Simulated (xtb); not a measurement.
**CH2B2F2 (SMILES FB1CB1F) at GFN2-xTB**

Aim: a structure relaxation of CH2B2F2. 

The calculation is run with xtb 6.7.1 later snapshot.

3 further runs of the same task are left out: 3 set aside as unsound or not needed.

### Step 1. Starting point

CH2B2F2 has 7 atoms, charge 0, and is taken as a singlet. SMILES: `FB1CB1F`. All atoms were displaced at random from a relaxed shape. The run starts from this shape.

Bond lengths: F1–B2 1.260 Å, B2–C3 1.615 Å, B2–B4 1.533 Å, C3–B4 1.578 Å, B4–F5 1.375 Å, C3–H6 1.090 Å, C3–H7 1.001 Å. Some angles: F1–B2–C3 127.2°, F1–B2–B4 158.2°, C3–B2–B4 60.1°, B2–C3–B4 57.4°, B2–B4–C3 62.5°, B2–B4–F5 157.5°, C3–B4–F5 122.7°, B2–C3–H6 134.7°, B2–C3–H7 106.0°, B4–C3–H6 101.9°.

### Step 2. A geometry optimisation at GFN2-xTB

Input file xtb.inp:

```
$chrg 0
$spin 0
$end
```

Input file struc.xyz:

```xyz
7

F     -0.67272000    -2.05870000     0.40517000
B     -0.63911000    -0.82908000     0.13250000
C      0.62056000     0.17042000     0.28274000
B     -0.56044000     0.43679000    -0.72904000
F     -0.89236000     1.69676000    -1.16910000
H      0.76848000     1.15713000     0.72149000
H      1.43611000    -0.40983000     0.27559000
```

Started as:

```
$ xtb struc.xyz --opt crude -I xtb.inp --parallel 1 | tee out.txt
```

The log of the run:

```text
* xtb version 6.7.1
   ID    Z sym.   atoms
    1    9 F      1, 5
    2    5 B      2, 4
    3    6 C      3
    4    1 H      6, 7

           -------------------------------------------------
          |                Calculation Setup                |
           -------------------------------------------------

          program call               : xtb struc.xyz --opt crude -I xtb.inp --parallel 1
          coordinate file            : struc.xyz
          omp threads                :                     1

           -------------------------------------------------
          |                 G F N 2 - x T B                 |
           -------------------------------------------------

      * Hamiltonian:
        H0-scaling (s, p, d)           1.850000    2.230000    2.230000
        zeta-weighting                 0.500000
      * Dispersion:
        s8                             2.700000
        a1                             0.520000
        a2                             5.000000
        s9                             5.000000
      * Repulsion:
        kExp                           1.500000    1.000000
        rExp                           1.000000
      * Coulomb:
        alpha                          2.000000
        third order                    shell-resolved
        anisotropic                    true
        a3                             3.000000
        a5                             4.000000
        cn-shift                       1.200000
        cn-exp                         4.000000
        max-rad                        5.000000

          ...................................................
          :                      SETUP                      :
          :.................................................:
          :  # basis functions                  22          :
          :  # atomic orbitals                  22          :
          :  # shells                           12          :
          :  # electrons                        26          :
          :  max. iterations                   250          :
          :  Hamiltonian                  GFN2-xTB          :
          :  restarted?                      false          :
          :  GBSA solvation                  false          :
          :  PC potential                    false          :
          :  electronic temp.          300.0000000     K    :
          :  accuracy                    1.0000000          :
          :  -> integral cutoff          0.2500000E+02      :
          :  -> integral neglect         0.1000000E-07      :
          :  -> SCF convergence          0.1000000E-05 Eh   :
          :  -> wf. convergence          0.1000000E-03 e    :
          :  Broyden damping             0.4000000          :
          :  net charge                          0          :
          :  unpaired electrons                  0          :
          ...................................................

 iter      E             dE          RMSdq      gap      omega  full diag
   1    -15.0249493 -0.150249E+02  0.119E+01    2.38       0.0  T
   2    -15.0998767 -0.749273E-01  0.819E+00    2.62       1.0  T
   3    -15.1208156 -0.209389E-01  0.486E+00    2.63       1.0  T
[... 8 lines of this table left out ...]
  12    -15.2046788 -0.151357E-08  0.195E-04    2.77     194.2  T

   *** convergence criteria satisfied after 12 iterations ***

         #    Occupation            Energy/Eh            Energy/eV
      -------------------------------------------------------------
         1        2.0000           -0.8268328             -22.4993
       ...           ...                  ...                  ...
         7        2.0000           -0.5272454             -14.3471
         8        2.0000           -0.5050568             -13.7433
         9        2.0000           -0.5014397             -13.6449
[... 8 lines of this table left out ...]
        18                          0.1781370               4.8474
       ...                                ...                  ...
        22                          1.0844424              29.5092
      -------------------------------------------------------------
                  HL-Gap            0.1016895 Eh            2.7671 eV
             Fermi-level           -0.3278897 Eh           -8.9223 eV

 SCC (total)                   0 d,  0 h,  0 min,  0.003 sec
 SCC setup                      ...        0 min,  0.000 sec (  2.005%)
 Dispersion                     ...        0 min,  0.000 sec (  0.877%)
 classical contributions        ...        0 min,  0.000 sec (  0.180%)
 integral evaluation            ...        0 min,  0.000 sec ( 11.599%)
 iterations                     ...        0 min,  0.002 sec ( 61.677%)
 molecular gradient             ...        0 min,  0.001 sec ( 20.923%)
 printout                       ...        0 min,  0.000 sec (  2.411%)

[... 3 lines left out ...]
         :: total energy             -15.077839890932 Eh    ::
[... 32 lines left out ...]
          :   energy convergence         0.5000000E-03 Eh   :
          :   grad. convergence          0.1000000E-01 Eh/α :
[... 26 lines left out ...]
 * total energy  :   -15.0778399 Eh     change       -0.2286917E-09 Eh
[... 16 lines left out ...]
 * total energy  :   -15.0864878 Eh     change       -0.8647914E-02 Eh
[... 16 lines left out ...]
 * total energy  :   -15.0881215 Eh     change       -0.1633662E-02 Eh
[... 16 lines left out ...]
 * total energy  :   -15.0882593 Eh     change       -0.1378420E-03 Eh
[... 4 lines left out ...]
   *** GEOMETRY OPTIMIZATION CONVERGED AFTER 4 ITERATIONS ***
[... 2 lines left out ...]
 total energy gain   :        -0.0104194 Eh       -6.5383 kcal/mol
[... 15 lines left out ...]
 final structure:
[... 34 lines left out ...]
          |                Final Singlepoint                |
[... 18 lines left out ...]
          :  -> SCF convergence          0.1000000E-05 Eh   :
          :  -> wf. convergence          0.1000000E-03 e    :
[... 10 lines left out ...]
   *** convergence criteria satisfied after 3 iterations ***
[... 16 lines left out ...]
 SCC (total)                   0 d,  0 h,  0 min,  0.001 sec
 SCC setup                      ...        0 min,  0.000 sec (  2.250%)
 Dispersion                     ...        0 min,  0.000 sec (  0.732%)
 classical contributions        ...        0 min,  0.000 sec (  0.275%)
 integral evaluation            ...        0 min,  0.000 sec ( 24.247%)
 iterations                     ...        0 min,  0.000 sec ( 23.855%)
 molecular gradient             ...        0 min,  0.001 sec ( 43.794%)
 printout                       ...        0 min,  0.000 sec (  4.206%)

         :::::::::::::::::::::::::::::::::::::::::::::::::::::
         ::                     SUMMARY                     ::
         :::::::::::::::::::::::::::::::::::::::::::::::::::::
         :: total energy             -15.088259309317 Eh    ::
         :: gradient norm              0.002933602813 Eh/a0 ::
         :: HOMO-LUMO gap              2.793368307279 eV    ::
         ::.................................................::
         :: SCC energy               -15.197368536559 Eh    ::
         :: -> isotropic ES            0.064117257946 Eh    ::
         :: -> anisotropic ES          0.003095481933 Eh    ::
         :: -> anisotropic XC         -0.005156537600 Eh    ::
         :: -> dispersion             -0.002277727049 Eh    ::
         :: repulsion energy           0.109109227242 Eh    ::
         :: add. restraining           0.000000000000 Eh    ::
         :: total charge               0.000000000000 e     ::
         :::::::::::::::::::::::::::::::::::::::::::::::::::::

           -------------------------------------------------
          |                Property Printout                |
           -------------------------------------------------

    * Orbital Energies and Occupations

         #    Occupation            Energy/Eh            Energy/eV
      -------------------------------------------------------------
         1        2.0000           -0.8071133             -21.9627
         2        2.0000           -0.8055180             -21.9193
         3        2.0000           -0.5944855             -16.1768
[... 18 lines of this table left out ...]
        22                          1.0496678              28.5629
      -------------------------------------------------------------
                  HL-Gap            0.1026544 Eh            2.7934 eV
             Fermi-level           -0.3300344 Eh           -8.9807 eV

     #   Z          covCN         q      C6AA      α(0)
     1   9          0.722    -0.253    11.804     4.057
     2   5          2.597     0.297    17.564     7.118
     3   6          3.646    -0.225    25.377     7.239
     4   5          2.598     0.296    17.571     7.118
     5   9          0.722    -0.255    11.828     4.061
     6   1          0.925     0.070     2.087     2.259
     7   1          0.925     0.069     2.095     2.263

 Mol. C6AA /au·bohr⁶  :        526.368783
 Mol. C8AA /au·bohr⁸  :      13765.916354
 Mol. α(0) /au        :         34.115736

Wiberg/Mayer (AO) data.
largest (>0.10) Wiberg bond orders for each atom

 ---------------------------------------------------------------------------
     #   Z sym  total        # sym  WBO       # sym  WBO       # sym  WBO
 ---------------------------------------------------------------------------
     1   9      1.200 --     2      1.090
     2   5      3.323 --     4      1.156     1      1.090     3      0.987
     3   6      3.961 --     4      1.003     2      0.987     7      0.935
                             6      0.934
     4   5      3.333 --     2      1.156     5      1.085     3      1.003
     5   9      1.196 --     4      1.085
     6   1      0.995 --     3      0.934
     7   1      0.995 --     3      0.935
 ---------------------------------------------------------------------------

Topologies differ in total number of bonds
Writing topology from bond orders to xtbtopo.mol

molecular dipole:
                 x           y           z       tot (Debye)
 q only:        0.126       0.021       0.046
   full:        0.460       0.111       0.212       1.317
molecular quadrupole (traceless):
                xx          xy          yy          xz          yz          zz
 q only:        2.969       0.658      -4.849      -0.369       3.337       1.880
  q+dip:        2.621       0.721      -4.492      -0.410       2.844       1.871
   full:        2.700       0.335      -5.630      -1.522       3.969       2.930

           -------------------------------------------------
          |                Geometry Summary                 |
           -------------------------------------------------

      molecular mass/u    :       73.6454798
   center of mass at/Å    :       -0.4654371      -0.1092212      -0.2370159
  moments of inertia/u·Å² :        0.3201167E+02   0.1717424E+03   0.2010214E+03
rotational constants/cm⁻¹ :        0.5266089E+00   0.9815647E-01   0.8385990E-01

 * 7 selected distances

     #   Z          #   Z                                           value/Å
     1   9          2   5                                         1.3207998
     2   5          3   6                                         1.5915180 (max)
     2   5          4   5                                         1.5296746
     3   6          4   5                                         1.5817006
     4   5          5   9                                         1.3213084
     3   6          6   1                                         1.0832365 (min)
     3   6          7   1                                         1.0852544

 * 4 distinct bonds (by element types)

   Z      Z             #   av. dist./Å        max./Å        min./Å
   5 B    5 B           1     1.5296746     1.5296746     1.5296746
   1 H    6 C           2     1.0842455     1.0852544     1.0832365
   5 B    6 C           2     1.5866093     1.5915180     1.5817006
   5 B    9 F           2     1.3210541     1.3213084     1.3207998

optimized geometry written to: xtbopt.xyz

           -------------------------------------------------
          | TOTAL ENERGY              -15.088259309317 Eh   |
          | GRADIENT NORM               0.002933602813 Eh/α |
          | HOMO-LUMO GAP               2.793368307279 eV   |
           -------------------------------------------------

------------------------------------------------------------------------
------------------------------------------------------------------------
 total:
 * wall-time:     0 d,  0 h,  0 min,  0.016 sec
 *  cpu-time:     0 d,  0 h,  0 min,  0.016 sec
 * ratio c/w:     1.000 speedup
 SCF:
 * wall-time:     0 d,  0 h,  0 min,  0.003 sec
 *  cpu-time:     0 d,  0 h,  0 min,  0.003 sec
 * ratio c/w:     0.999 speedup
 ANC optimizer:
 * wall-time:     0 d,  0 h,  0 min,  0.008 sec
 *  cpu-time:     0 d,  0 h,  0 min,  0.008 sec
 * ratio c/w:     1.000 speedup
```

Standard error:

```text
normal termination of xtb
```

It took 0.025 s on 1 thread of Arm Neoverse V2, shared host.

Steps, from the record of the run:

| step | energy from the first frame kept (eV) |
| --- | --- |
| 0 | 0.0000 |
| 1 | -0.2353 |
| 2 | -0.2798 |
| 3 | -0.2835 |

After the run. Bond lengths: F1–B2 1.321 Å, B2–C3 1.592 Å, B2–B4 1.530 Å, C3–B4 1.582 Å, B4–F5 1.321 Å, C3–H6 1.083 Å, C3–H7 1.085 Å. Some angles: F1–B2–C3 125.1°, F1–B2–B4 157.7°, C3–B2–B4 60.9°, B2–C3–B4 57.6°, B2–B4–C3 61.5°, B2–B4–F5 155.7°, C3–B4–F5 125.1°, B2–C3–H6 137.3°, B2–C3–H7 106.9°, B4–C3–H6 107.0°.

### Step 3. Summary of results

Level: GFN2-xTB.

| quantity | value |
| --- | --- |
| total energy at the end | -15.08826 Eh |
| dipole moment | 1.32 D |
| HOMO energy | -10.38 eV |
| LUMO energy | -7.58 eV |
| HOMO–LUMO gap | 2.79 eV |
| dispersion energy | -5.98 kJ/mol |
| mean polarisability (D4 model) | 34.1 bohr³ |

At the final geometry: Bond lengths: F1–B2 1.321 Å, B2–C3 1.592 Å, B2–B4 1.530 Å, C3–B4 1.582 Å, B4–F5 1.321 Å, C3–H6 1.083 Å, C3–H7 1.085 Å. Some angles: F1–B2–C3 125.1°, F1–B2–B4 157.7°, C3–B2–B4 60.9°, B2–C3–B4 57.6°, B2–B4–C3 61.5°, B2–B4–F5 155.7°, C3–B4–F5 125.1°, B2–C3–H6 137.3°, B2–C3–H7 106.9°, B4–C3–H6 107.0°. The optimisation took 4 steps and changed the energy by -0.284 eV. Mulliken charges run from -0.26 on F5 to +0.30 on B2.
